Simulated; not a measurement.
# NbH4Pb4: from a guess to a relaxed structure, part 3 of 4

The task: take a trial cell of NbH4Pb4 to zero force and stress.

DFT PBE, scalar-relativistic, plane waves, PAW. Earlier steps stand in the parts before.

### Step 5. Relaxation on the finer mesh

The end of the coarse run is made exact in the group found at a tolerance of 0.06 Å and reduced to its primitive cell.

The input, input.yaml:

```yaml
crystal:
  lattice:
    - [0.0, 4.7506960058, 4.7506960058]
    - [4.7506960058, 0.0, 4.7506960058]
    - [4.7506960058, 4.7506960058, 0.0]
  atoms:
    - { symbol: Nb, position: [0.75, 0.75, 0.75] }
    - { symbol: H, position: [0.6417408093, 0.0747775721, 0.6417408093] }
    - { symbol: H, position: [0.6417408093, 0.6417408093, 0.6417408093] }
    - { symbol: H, position: [0.0747775721, 0.6417408093, 0.6417408093] }
    - { symbol: H, position: [0.6417408093, 0.6417408093, 0.0747775721] }
    - { symbol: Pb, position: [0.373399969, 0.879800093, 0.373399969] }
    - { symbol: Pb, position: [0.373399969, 0.373399969, 0.373399969] }
    - { symbol: Pb, position: [0.879800093, 0.373399969, 0.373399969] }
    - { symbol: Pb, position: [0.373399969, 0.373399969, 0.879800093] }
basis:
  ecutwfc: 420
kpoints:
  mp_grid: { grid: [8, 8, 8] }
hamiltonian:
  xc: pbe
scf:
  occupations: { method: gaussian, width: 0.1 }
output:
  forces: true
  stress: true
  eigenvalues: true
  write_density: true
  write_potential: true
  elf: true
  volumetric_format: npy
relax:
  adjacent_minimum: "off"
  f_tol: 0.01
  max_steps: 80
  cell: { stress_tol: 0.05 }
```

Started as:

```sh
$ dft run input.yaml --threads 1 --pin off --max-ram 2560MiB --backend cpu --events-out ev --progress --plain --runs-dir out
```

The program printed:

```text
Warning: RAYON_NUM_THREADS=1 ignored (pool sized by the plan → 1); use --threads N
[... 10 set-up lines as earlier in the session ...]
Crystal: 9 atoms, lattice volume = 214.438 Å³
Basis set: ecut = 420 eV, 4279 PW (Γ), exchange–correlation on 90×90×90 points (8 copies of the dense FFT grid, shifted against one another)
Bands: 46, of which v1, the nominal top of the filled ones, is band 37 counted from 1 (36 counted from 0)
[... 1 set-up line as earlier in the session ...]
Space group: F-43m (ITA 216), of the structure as read, at distance tolerance 6.0e-5 Å
k-points: 29 of 512 (time reversal used)
[... 10 set-up lines as earlier in the session ...]
SCF iter   1: F=—  HF=-52236.465343 eV  |F-HF|=—  |Δ(HF+E_count)|=         —  Δρ=5.30e-3  dr2=1.20e-1  ethr=1.77e-3  ⟨swp⟩=7.1  Hψ=5503  notcnv=0
preconditioner: auto → LDOS  [metal: Δε(μ)=0.018 eV  Ē_g=14.119 eV  σ=0.100 eV  W_gap=0.10  n_scr=50 (ndim 8)  ℏωp=20.4 eV  f_vac=0.120  D(μ)=10.29/eV (n_scr^D=88)  β→1.0]
SCF iter   2: F=—  HF=-52236.455052 eV  |F-HF|=—  |Δ(HF+E_count)|=   1.03e-2  Δρ=2.50e-3  dr2=2.81e-2  ethr=1.65e-4  ⟨swp⟩=2.0  Hψ=2704  notcnv=0  defer=80
SCF iter   3: F=—  HF=-52236.453756 eV  |F-HF|=—  |Δ(HF+E_count)|=   1.30e-3  Δρ=1.56e-3  dr2=1.04e-2  ethr=3.85e-5  ⟨swp⟩=2.0  Hψ=2210  notcnv=0  defer=80
SCF iter   4: F=—  HF=-52236.451536 eV  |F-HF|=—  |Δ(HF+E_count)|=   2.22e-3  Δρ=2.88e-4  dr2=5.14e-4  ethr=1.42e-5  ⟨swp⟩=2.0  Hψ=2198  notcnv=0  defer=80
SCF iter   5: F=—  HF=-52236.451549 eV  |F-HF|=—  |Δ(HF+E_count)|=   1.30e-5  Δρ=9.39e-5  dr2=4.94e-5  ethr=7.04e-7  ⟨swp⟩=2.5  Hψ=1905  notcnv=0  defer=80
SCF iter   6: F=—  HF=-52236.451448 eV  |F-HF|=—  |Δ(HF+E_count)|=   1.02e-4  Δρ=3.10e-5  dr2=3.92e-6  ethr=6.77e-8  ⟨swp⟩=2.1  Hψ=1402  notcnv=0  defer=80
SCF iter   7: F=—  HF=-52236.451449 eV  |F-HF|=—  |Δ(HF+E_count)|=   1.00e-6  Δρ=1.24e-5  dr2=3.15e-7  ethr=5.37e-9  ⟨swp⟩=2.0  Hψ=2209  notcnv=0  defer=80
SCF iter   8: F=-52236.451449 eV  HF=-52236.451449 eV  |F-HF|=2.99e-8  |Δ(HF+E_count)|=   1.51e-8  Δρ=3.33e-6  dr2=4.94e-8  ethr=1.37e-10  ⟨swp⟩=15.2  Hψ=10532  notcnv=0
SCF 1 converged in 8 iterations: F = -52236.451449 eV  dr2 = 4.94e-8
relax step   1: F+E_penalty+E_count = -52236.45144886 eV  Δ(F+E_penalty+E_count) = +0.000e0 eV  max|allowed force component| = 3.482e-2 eV/Å  Δτ_max = 0.0000 Å  P = +0.027 GPa  Ω = 214.438 Å³  (8 SCF iters, dr2 threshold 1.00e-7 eV, accepted)
Crystal: 9 atoms, lattice volume = 215.512 Å³
[... 2 set-up lines as earlier in the session ...]
iter 1 solved again at ethr=3.07e-6 eV; its pass at ethr=3.10e-3 eV (dr2=2.24e-3 eV) is discarded
SCF iter   1: F=—  HF=-52236.430564 eV  |F-HF|=—  |Δ(HF+E_count)|=         —  Δρ=1.02e-3  dr2=2.32e-3  ethr=3.07e-6  ⟨swp⟩=2.7  Hψ=6819  notcnv=0
preconditioner: auto → LDOS  [metal: Δε(μ)=0.027 eV  Ē_g=14.147 eV  σ=0.100 eV  W_gap=0.15  n_scr=50 (ndim 8)  ℏωp=20.4 eV  f_vac=0.124  D(μ)=10.21/eV (n_scr^D=88)  β→1.0]
SCF iter   2: F=—  HF=-52236.430690 eV  |F-HF|=—  |Δ(HF+E_count)|=   1.26e-4  Δρ=6.19e-4  dr2=1.65e-3  ethr=3.07e-6  ⟨swp⟩=2.0  Hψ=2290  notcnv=0
SCF iter   3: F=—  HF=-52236.430261 eV  |F-HF|=—  |Δ(HF+E_count)|=   4.29e-4  Δρ=1.66e-4  dr2=6.40e-5  ethr=2.26e-6  ⟨swp⟩=2.0  Hψ=2281  notcnv=0
SCF iter   4: F=—  HF=-52236.430151 eV  |F-HF|=—  |Δ(HF+E_count)|=   1.10e-4  Δρ=4.45e-5  dr2=8.45e-6  ethr=8.77e-8  ⟨swp⟩=2.0  Hψ=2189  notcnv=0
SCF iter   5: F=—  HF=-52236.430152 eV  |F-HF|=—  |Δ(HF+E_count)|=   1.15e-6  Δρ=1.36e-5  dr2=1.21e-6  ethr=1.16e-8  ⟨swp⟩=2.0  Hψ=1527  notcnv=0
SCF iter   6: F=—  HF=-52236.430152 eV  |F-HF|=—  |Δ(HF+E_count)|=   2.71e-8  Δρ=5.70e-6  dr2=8.93e-8  ethr=1.66e-9  ⟨swp⟩=3.0  Hψ=2442  notcnv=0
SCF iter   7: F=-52236.430152 eV  HF=-52236.430152 eV  |F-HF|=2.64e-9  |Δ(HF+E_count)|=   1.51e-8  Δρ=1.60e-6  dr2=8.46e-9  ethr=1.04e-10  ⟨swp⟩=9.5  Hψ=8755  notcnv=0
SCF 2 converged in 7 iterations: F = -52236.430152 eV  dr2 = 8.46e-9
relax step   2: F+E_penalty+E_count = -52236.43015205 eV  Δ(F+E_penalty+E_count) = +2.130e-2 eV  max|allowed force component| = 1.843e-1 eV/Å  Δτ_max = 0.0369 Å  P = -0.132 GPa  Ω = 215.512 Å³  energy of the carried Pulay correction = -3.489e-4 eV  (7 SCF iters, dr2 threshold 7.58e-8 eV, rejected (line search))
Crystal: 9 atoms, lattice volume = 214.969 Å³
iter 1 solved again at ethr=6.94e-6 eV; its pass at ethr=3.10e-3 eV (dr2=5.07e-3 eV) is discarded
SCF iter   1: F=—  HF=-52236.452544 eV  |F-HF|=—  |Δ(HF+E_count)|=         —  Δρ=1.05e-3  dr2=5.05e-3  ethr=6.94e-6  ⟨swp⟩=2.0  Hψ=5976  notcnv=0
preconditioner: auto → LDOS  [metal: Δε(μ)=0.023 eV  Ē_g=14.145 eV  σ=0.100 eV  W_gap=0.13  n_scr=50 (ndim 8)  ℏωp=20.4 eV  f_vac=0.121  D(μ)=10.61/eV (n_scr^D=112)  β→1.0]
SCF iter   2: F=—  HF=-52236.452500 eV  |F-HF|=—  |Δ(HF+E_count)|=   4.40e-5  Δρ=6.28e-4  dr2=2.24e-3  ethr=6.92e-6  ⟨swp⟩=2.0  Hψ=2281  notcnv=0
SCF iter   3: F=—  HF=-52236.452109 eV  |F-HF|=—  |Δ(HF+E_count)|=   3.91e-4  Δρ=2.93e-4  dr2=5.42e-4  ethr=3.06e-6  ⟨swp⟩=2.0  Hψ=2276  notcnv=0
SCF iter   4: F=—  HF=-52236.452068 eV  |F-HF|=—  |Δ(HF+E_count)|=   4.09e-5  Δρ=1.16e-4  dr2=9.98e-5  ethr=7.43e-7  ⟨swp⟩=1.0  Hψ=1334  notcnv=0
SCF iter   5: F=—  HF=-52236.452062 eV  |F-HF|=—  |Δ(HF+E_count)|=   5.43e-6  Δρ=2.13e-5  dr2=3.60e-6  ethr=1.37e-7  ⟨swp⟩=1.0  Hψ=1334  notcnv=0
SCF iter   6: F=—  HF=-52236.451967 eV  |F-HF|=—  |Δ(HF+E_count)|=   9.53e-5  Δρ=4.50e-6  dr2=9.09e-8  ethr=4.94e-9  ⟨swp⟩=2.2  Hψ=1726  notcnv=0
SCF iter   7: F=—  HF=-52236.451967 eV  |F-HF|=—  |Δ(HF+E_count)|=   3.47e-9  Δρ=7.69e-7  dr2=1.24e-9  ethr=1.25e-10  ⟨swp⟩=2.9  Hψ=2446  notcnv=0
SCF iter   8: F=—  HF=-52236.451967 eV  |F-HF|=—  |Δ(HF+E_count)|=  2.33e-10  Δρ=1.95e-7  dr2=1.08e-10  ethr=1.70e-12  ⟨swp⟩=2.0  Hψ=2409  notcnv=0
SCF iter   9: F=-52236.451967 eV  HF=-52236.451967 eV  |F-HF|=7.28e-12  |Δ(HF+E_count)|=  4.37e-11  Δρ=4.60e-8  dr2=7.02e-12  ethr=1.00e-12  ⟨swp⟩=7.8  Hψ=6608  notcnv=0
SCF 3 converged in 9 iterations: F = -52236.451967 eV  dr2 = 7.02e-12
relax step   3: F+E_penalty+E_count = -52236.45196698 eV  Δ(F+E_penalty+E_count) = -5.181e-4 eV  max|allowed force component| = 8.554e-3 eV/Å  Δτ_max = 0.0064 Å  P = -0.144 GPa  Ω = 214.969 Å³  energy of the carried Pulay correction = -1.729e-4 eV  (9 SCF iters, accepted)
Crystal: 9 atoms, lattice volume = 214.031 Å³
iter 1 solved again at ethr=1.72e-6 eV; its pass at ethr=3.10e-3 eV (dr2=1.25e-3 eV) is discarded
SCF iter   1: F=—  HF=-52236.452905 eV  |F-HF|=—  |Δ(HF+E_count)|=         —  Δρ=3.86e-4  dr2=1.23e-3  ethr=1.72e-6  ⟨swp⟩=2.1  Hψ=6268  notcnv=0
preconditioner: auto → LDOS  [metal: Δε(μ)=0.016 eV  Ē_g=14.147 eV  σ=0.100 eV  W_gap=0.09  n_scr=50 (ndim 8)  ℏωp=20.5 eV  f_vac=0.120  D(μ)=10.44/eV (n_scr^D=112)  β→1.0]
SCF iter   2: F=—  HF=-52236.452766 eV  |F-HF|=—  |Δ(HF+E_count)|=   1.39e-4  Δρ=1.45e-4  dr2=1.76e-4  ethr=1.68e-6  ⟨swp⟩=1.0  Hψ=1334  notcnv=0
SCF iter   3: F=—  HF=-52236.452756 eV  |F-HF|=—  |Δ(HF+E_count)|=   1.01e-5  Δρ=8.79e-5  dr2=3.28e-5  ethr=2.42e-7  ⟨swp⟩=2.0  Hψ=2284  notcnv=0
SCF iter   4: F=—  HF=-52236.452660 eV  |F-HF|=—  |Δ(HF+E_count)|=   9.66e-5  Δρ=1.54e-5  dr2=1.07e-6  ethr=4.49e-8  ⟨swp⟩=2.8  Hψ=2231  notcnv=0
SCF iter   5: F=—  HF=-52236.452660 eV  |F-HF|=—  |Δ(HF+E_count)|=   4.56e-8  Δρ=4.22e-6  dr2=5.61e-8  ethr=1.46e-9  ⟨swp⟩=2.6  Hψ=2300  notcnv=0
SCF iter   6: F=-52236.452660 eV  HF=-52236.452660 eV  |F-HF|=1.02e-8  |Δ(HF+E_count)|=   2.52e-8  Δρ=1.99e-6  dr2=1.47e-8  ethr=7.07e-11  ⟨swp⟩=10.2  Hψ=8927  notcnv=0
SCF 4 converged in 6 iterations: F = -52236.452660 eV  dr2 = 1.47e-8
relax step   4: F+E_penalty+E_count = -52236.45265959 eV  Δ(F+E_penalty+E_count) = -6.926e-4 eV  max|allowed force component| = 2.497e-3 eV/Å  Δτ_max = 0.0008 Å  P = +0.004 GPa  Ω = 214.031 Å³  energy of the carried Pulay correction = +1.327e-4 eV  (6 SCF iters, dr2 threshold 5.16e-8 eV, accepted)
[... 1 set-up line as earlier in the session ...]
iter 1 solved again at ethr=1.21e-7 eV; its pass at ethr=3.10e-3 eV (dr2=8.80e-5 eV) is discarded
SCF iter   1: F=—  HF=-52236.452629 eV  |F-HF|=—  |Δ(HF+E_count)|=         —  Δρ=3.86e-6  dr2=1.75e-8  ethr=1.21e-7  ⟨swp⟩=3.9  Hψ=9305  notcnv=0
eigensolver tolerance schedule: the retry pair's looser diagonalisation over-reported the residual by 5018.51 of it (diagonalisation noise at 0.24 of the residual, at the tolerance the schedule requests for it); recorded, not acted on — ethr = c·dr2/N_el stays at c = 1.0e-1
preconditioner: auto → LDOS  [metal: Δε(μ)=0.018 eV  Ē_g=14.152 eV  σ=0.100 eV  W_gap=0.10  n_scr=50 (ndim 8)  ℏωp=20.5 eV  f_vac=0.121  D(μ)=10.48/eV (n_scr^D=112)  β→1.0]
SCF iter   2: F=—  HF=-52236.452539 eV  |F-HF|=—  |Δ(HF+E_count)|=   9.02e-5  Δρ=1.42e-6  dr2=7.01e-9  ethr=2.40e-11  ⟨swp⟩=3.9  Hψ=3492  notcnv=0
SCF iter   3: F=—  HF=-52236.452539 eV  |F-HF|=—  |Δ(HF+E_count)|=   1.40e-9  Δρ=5.82e-7  dr2=1.51e-9  ethr=9.60e-12  ⟨swp⟩=2.0  Hψ=2281  notcnv=0
SCF iter   4: F=—  HF=-52236.452539 eV  |F-HF|=—  |Δ(HF+E_count)|=  1.46e-11  Δρ=2.35e-7  dr2=3.39e-10  ethr=2.07e-12  ⟨swp⟩=3.0  Hψ=2351  notcnv=0
SCF iter   5: F=-52236.452539 eV  HF=-52236.452539 eV  |F-HF|=0.00e0  |Δ(HF+E_count)|=  2.18e-11  Δρ=6.13e-8  dr2=2.85e-11  ethr=1.00e-12  ⟨swp⟩=7.7  Hψ=7103  notcnv=0
SCF 5 converged in 5 iterations: F = -52236.452539 eV  dr2 = 2.85e-11
relax step   5: F+E_penalty+E_count = -52236.45253864 eV  Δ(F+E_penalty+E_count) = +1.210e-4 eV  max|allowed force component| = 2.478e-3 eV/Å  Δτ_max = 0.0000 Å  P = +0.004 GPa  Ω = 214.031 Å³  stress off target by 3.65e-3 GPa  SCF on the basis re-selected at this cell (its energy is not comparable with the rows above)  (5 SCF iters)
basis re-selected at this cell: Δ(F+E_penalty+E_count) = +1.210e-4 eV, ΔP = -0.000 GPa vs the last step (what re-selecting the basis moved, of the pressure what is left beyond the Pulay correction that the steps carried, after the strain that the cell walked since its last selection, with what the two solves' SCF thresholds leave and, on support functions, any second-order correction that the steps lacked; it is no measure of the basis error at this ecutwfc). This SCF's stress stands 3.65e-3 GPa from its target on what of the cell is left free (relax.cell.stress_tol is 5.00e-2 GPa) and its largest allowed force component is 2.48e-3 eV/Å (relax.f_tol is 1.00e-2 eV/Å): within both
SCF converged after 5 iterations
Free energy (F): -52236.452539 eV
Harris-Foulkes:  -52236.452539 eV  (|F-HF|=0.00e0)
Internal energy: -52236.400123 eV  (E = F + TS)
E sigma→0 (E₀):  -52236.426331 eV
Entropy (-TS):   -0.052416 eV (-5.824 meV/atom)
Fermi energy:    6.725703 eV
--- Per-component energies (eV) ---
  E_band       = -592.948595
  E_kinetic    = 1598.619752
  E_local      = -6947.841182  (includes V_loc(G=0)·N_el)
  E_nonlocal   = 1525.550532
  E_hartree    = 2730.691885
  E_xc         = -1090.049239
  E_vxc        = -783.086026  (∫ρ·V_xc dr)
  E_paw        = -44696.960756  (= ΣΔE_a)
  E_vpaw       = -1447.571027  (= ΣTr[D̂ρ^β])
  E_aug_tail   = -0.004447  (compensation charges beyond the density's cutoff)
  E_ewald      = -5356.406668
  E_smearing   = -0.052416  (= −TS)
  E_closure    = 0.000000  (closes the sum)
  Σ components = -52236.452539   (vs F -52236.452539, Δ=0.00e0)
--- Forces (eV/Å), atoms counted from 1 ---
  atom   1  Nb    -0.00000000    -0.00000000    -0.00000000
  atom   2  H     -0.00247792     0.00247792    -0.00247792
  atom   3  H      0.00247792     0.00247792     0.00247792
  atom   4  H      0.00247792    -0.00247792    -0.00247792
  atom   5  H     -0.00247792    -0.00247792     0.00247792
  atom   6  Pb     0.00029120    -0.00029120     0.00029120
  atom   7  Pb    -0.00029120    -0.00029120    -0.00029120
  atom   8  Pb    -0.00029120     0.00029120     0.00029120
  atom   9  Pb     0.00029120     0.00029120    -0.00029120
  max |Σ_I F_I| component: 6.61e-18 eV/Å
--- Stress (GPa, compression-positive) ---
        0.003650      -0.000000      -0.000000
       -0.000000       0.003650       0.000000
       -0.000000       0.000000       0.003650
  P = ⅓ Tr σ = 0.0036 GPa (0.036 kbar)
--- Band table (eV; the first three rows and the last of 29) ---
  k-point 0: bands = ["-48.3224", "-24.4299", "-24.4299", "-24.4299", "-10.5338", "-10.4272", "-10.4272", "-10.4272", "-10.4122", "-10.4122", "-10.2437", "-10.2437", "-10.2437", "-10.1388", "-10.1388", "-10.1388", "-10.1256", "-10.1256", "-10.0880", "-10.0880", "-10.0880", "-9.9795", "-9.9795", "-9.9795", "-4.1308", "-0.4633", "-0.4633", "-0.4633", "1.7294", "2.0968", "2.0968", "2.0968", "4.3462", "5.3262", "5.3262", "6.5635", "6.5635", "6.5635", "8.4158", "8.4158", "8.4488", "8.4488", "8.4488", "10.2357", "11.3795", "11.3795"]
  k-point 1: bands = ["-48.3224", "-24.4299", "-24.4299", "-24.4299", "-10.5229", "-10.4234", "-10.4206", "-10.4206", "-10.4026", "-10.4026", "-10.2436", "-10.2402", "-10.2402", "-10.1421", "-10.1421", "-10.1389", "-10.1276", "-10.1276", "-10.1018", "-10.0892", "-10.0892", "-9.9940", "-9.9940", "-9.9795", "-4.0722", "-0.7913", "-0.4943", "-0.4943", "1.7881", "2.1536", "2.1536", "2.3557", "4.4292", "5.3621", "5.3621", "6.5695", "6.5695", "6.5945", "8.0801", "8.0801", "8.4455", "8.8916", "8.8916", "10.5165", "11.0073", "11.0073"]
  k-point 2: bands = ["-48.3224", "-24.4299", "-24.4299", "-24.4299", "-10.4975", "-10.4145", "-10.4145", "-10.4081", "-10.3635", "-10.3635", "-10.2434", "-10.2300", "-10.2300", "-10.1548", "-10.1548", "-10.1404", "-10.1390", "-10.1303", "-10.1303", "-10.0952", "-10.0952", "-10.0313", "-10.0313", "-9.9795", "-3.9048", "-1.4191", "-0.5644", "-0.5644", "1.7372", "2.2847", "2.2847", "2.9760", "4.6555", "5.4507", "5.4507", "6.6116", "6.6116", "6.6991", "7.8752", "7.8752", "8.5791", "9.2893", "9.2893", "10.2960", "10.2960", "10.4494"]
  k-point 28: bands = ["-48.3224", "-24.4299", "-24.4299", "-24.4299", "-10.3817", "-10.3798", "-10.3796", "-10.3589", "-10.2749", "-10.2582", "-10.2451", "-10.2445", "-10.2038", "-10.2017", "-10.2006", "-10.1885", "-10.1678", "-10.1564", "-10.1352", "-10.1350", "-10.0997", "-10.0966", "-10.0766", "-10.0738", "-3.0031", "-2.8055", "-0.9786", "-0.8650", "1.9922", "2.2764", "2.8245", "3.8186", "5.4039", "5.5154", "6.0832", "6.4242", "6.5709", "7.4597", "8.0364", "8.1082", "8.1253", "8.6509", "9.2341", "9.7707", "10.2847", "10.8298"]
--- Relaxed structure (4 steps of the walk, 3 accepted, 1 SCFs on fresh bases) ---
  F+E_penalty+E_count = -52236.45253864 eV   max|allowed force component| = 2.478e-3 eV/Å   (the final SCF, on the basis selected at the relaxed cell)
  cell:  # Å, volume = 214.0311 Å³
    - [4.349180233347611e-34, 4.747689388379316, 4.747689388379316]
    - [4.747689388379316, 8.925921682709844e-34, 4.747689388379316]
    - [4.747689388379316, 4.747689388379316, 1.0199768099480213e-33]
  atoms:
    - { symbol: Nb, position: [0.75, 0.75, 0.75] }
    - { symbol: H, position: [0.6413038338058653, 0.07608849858240407, 0.6413038338058653] }
    - { symbol: H, position: [0.6413038338058653, 0.6413038338058653, 0.6413038338058653] }
    - { symbol: H, position: [0.07608849858240407, 0.6413038338058653, 0.6413038338058653] }
    - { symbol: H, position: [0.6413038338058653, 0.6413038338058653, 0.07608849858240407] }
    - { symbol: Pb, position: [0.37363847502169384, 0.8790845749349185, 0.3736384750216938] }
    - { symbol: Pb, position: [0.37363847502169384, 0.37363847502169384, 0.37363847502169384] }
    - { symbol: Pb, position: [0.8790845749349185, 0.37363847502169384, 0.3736384750216938] }
    - { symbol: Pb, position: [0.37363847502169384, 0.37363847502169384, 0.8790845749349185] }
```

Run time: 99 s. Hardware: 1 thread of Intel Xeon at 2.80GHz (Skylake/Cascade Lake), shared host; peak memory 0.63 GiB.

Relaxation path:

```csv
step,energy from step 1 (eV/cell),largest force component (eV/Å),pressure (GPa),volume (Å³)
1,0.0000,0.0348,0.03,214.44
2,0.0213,0.1843,-0.13,215.51
3,-0.0005,0.0086,-0.14,214.97
4,-0.0012,0.0025,0.00,214.03
5,-0.0011,0.0025,0.00,214.03
```

Step 1 is the start. Step 5 repeats the geometry before it on a plane-wave basis chosen anew for that cell, so its energy need not be comparable with the rows above. Step 2 was tried and not accepted.

Lengths and angles in the start's conventional setting:

|  | before | after | change |
| --- | --- | --- | --- |
| a (Å) | 9.501 | 9.495 | -0.1 % |
| b (Å) | 9.501 | 9.495 | -0.1 % |
| c (Å) | 9.501 | 9.495 | -0.1 % |
| volume (Å³/atom) | 23.83 | 23.78 | -0.2 % |
| shortest distance (Å) | 1.782 | 1.788 | +0.3 % |
| space group (0.01 Å) | F-43m | F-43m | same |

Forces and stress were held to the start's 24 operations: a distortion of lower symmetry was not tested.

Axes a, b and c in the maps are those of this run's conventional cell (a, b, c = 9.495, 9.495, 9.495 Å).

Density in a lattice plane of the grid's cell (edges 9.50 and 9.50 Å, at 0.126 of the third edge), which holds H and Pb.

Values in e/Å³, 12 rows by 12 columns:
```
0.01 0.02 0.04 0.26 3.74 3.52 0.26 0.17 0.29 0.07 0.02 0.01
0.02 0.04 0.06 0.29 3.97 3.74 0.26 0.29 0.81 0.17 0.05 0.02
0.08 0.26 0.29 0.16 0.29 0.26 0.08 0.07 0.17 0.24 0.17 0.07
0.26 3.74 3.97 0.29 0.06 0.04 0.02 0.02 0.05 0.17 0.81 0.29
0.26 3.52 3.74 0.26 0.04 0.02 0.01 0.01 0.02 0.07 0.29 0.17
0.14 0.26 0.26 0.08 0.02 0.01 0.01 0.01 0.02 0.08 0.26 0.26
0.26 0.17 0.29 0.07 0.02 0.01 0.01 0.02 0.04 0.26 3.74 3.52
0.26 0.29 0.81 0.17 0.05 0.02 0.02 0.04 0.06 0.29 3.97 3.74
0.08 0.07 0.17 0.24 0.17 0.07 0.08 0.26 0.29 0.16 0.29 0.26
0.02 0.02 0.05 0.17 0.81 0.29 0.26 3.74 3.97 0.29 0.06 0.04
0.01 0.01 0.02 0.07 0.29 0.17 0.26 3.52 3.74 0.26 0.04 0.02
0.01 0.01 0.02 0.08 0.26 0.26 0.14 0.26 0.26 0.08 0.02 0.01
```
Columns run along the first of these edges and rows up along the second, over one cell in 12 and 12 even steps from the bottom left corner. Atoms in the plane (fractional): H at (0.36, 0.14), H at (0.86, 0.64), H at (0.14, 0.36), H at (0.64, 0.86), Pb at (0.37, 0.87), Pb at (0.87, 0.37), Pb at (0.13, 0.63), Pb at (0.63, 0.13).

ELF in the same plane.

Ten even steps from ' ' (0.01) to '@' (1.00):
```
        ..::------------::....::--::....        
      ....::--==      ==--..++@@@@##--..        
  ........::----      ==::::%%@@@@%%::          
..::::::::::------------::..**@@%%==..      ....
::--------::::::--------::..::--::......::--::..
::------------::::::::::......      ..==%%@@**..
::==      ----::........            ::%%@@@@%%::
--==      ==--::....              ..--##@@@@++..
::------------::..                ....::--::....
..::----::::::..                  ..::::::--::::
::....::--::....                ..::------------
--..++@@@@##--..              ....::--==      ==
::::%%@@@@%%::            ........::----      ==
::..**@@%%==..      ......::::::::::------------
::..::--::......::--::..::--------::::::--------
......      ..==%%@@**..::------------::::::::::
            ::%%@@@@%%::::==      ----::........
          ..--##@@@@++..--==      ==--::....    
          ....::--::....::------------::..      
          ..::::::--::::..::----::::::..        
```
Columns run along the first of these edges and rows up along the second, over one cell in 24 and 20 even steps from the bottom left corner. Atoms in the plane (fractional): H at (0.36, 0.14), H at (0.86, 0.64), H at (0.14, 0.36), H at (0.64, 0.86), Pb at (0.37, 0.87), Pb at (0.87, 0.37), Pb at (0.13, 0.63), Pb at (0.63, 0.13).

Both are smooth fields of the valence electrons: close to the nuclei they are not physical.

Outside the cores ELF peaks at 1.00 at H.

(Continued in part 4 of 4.)
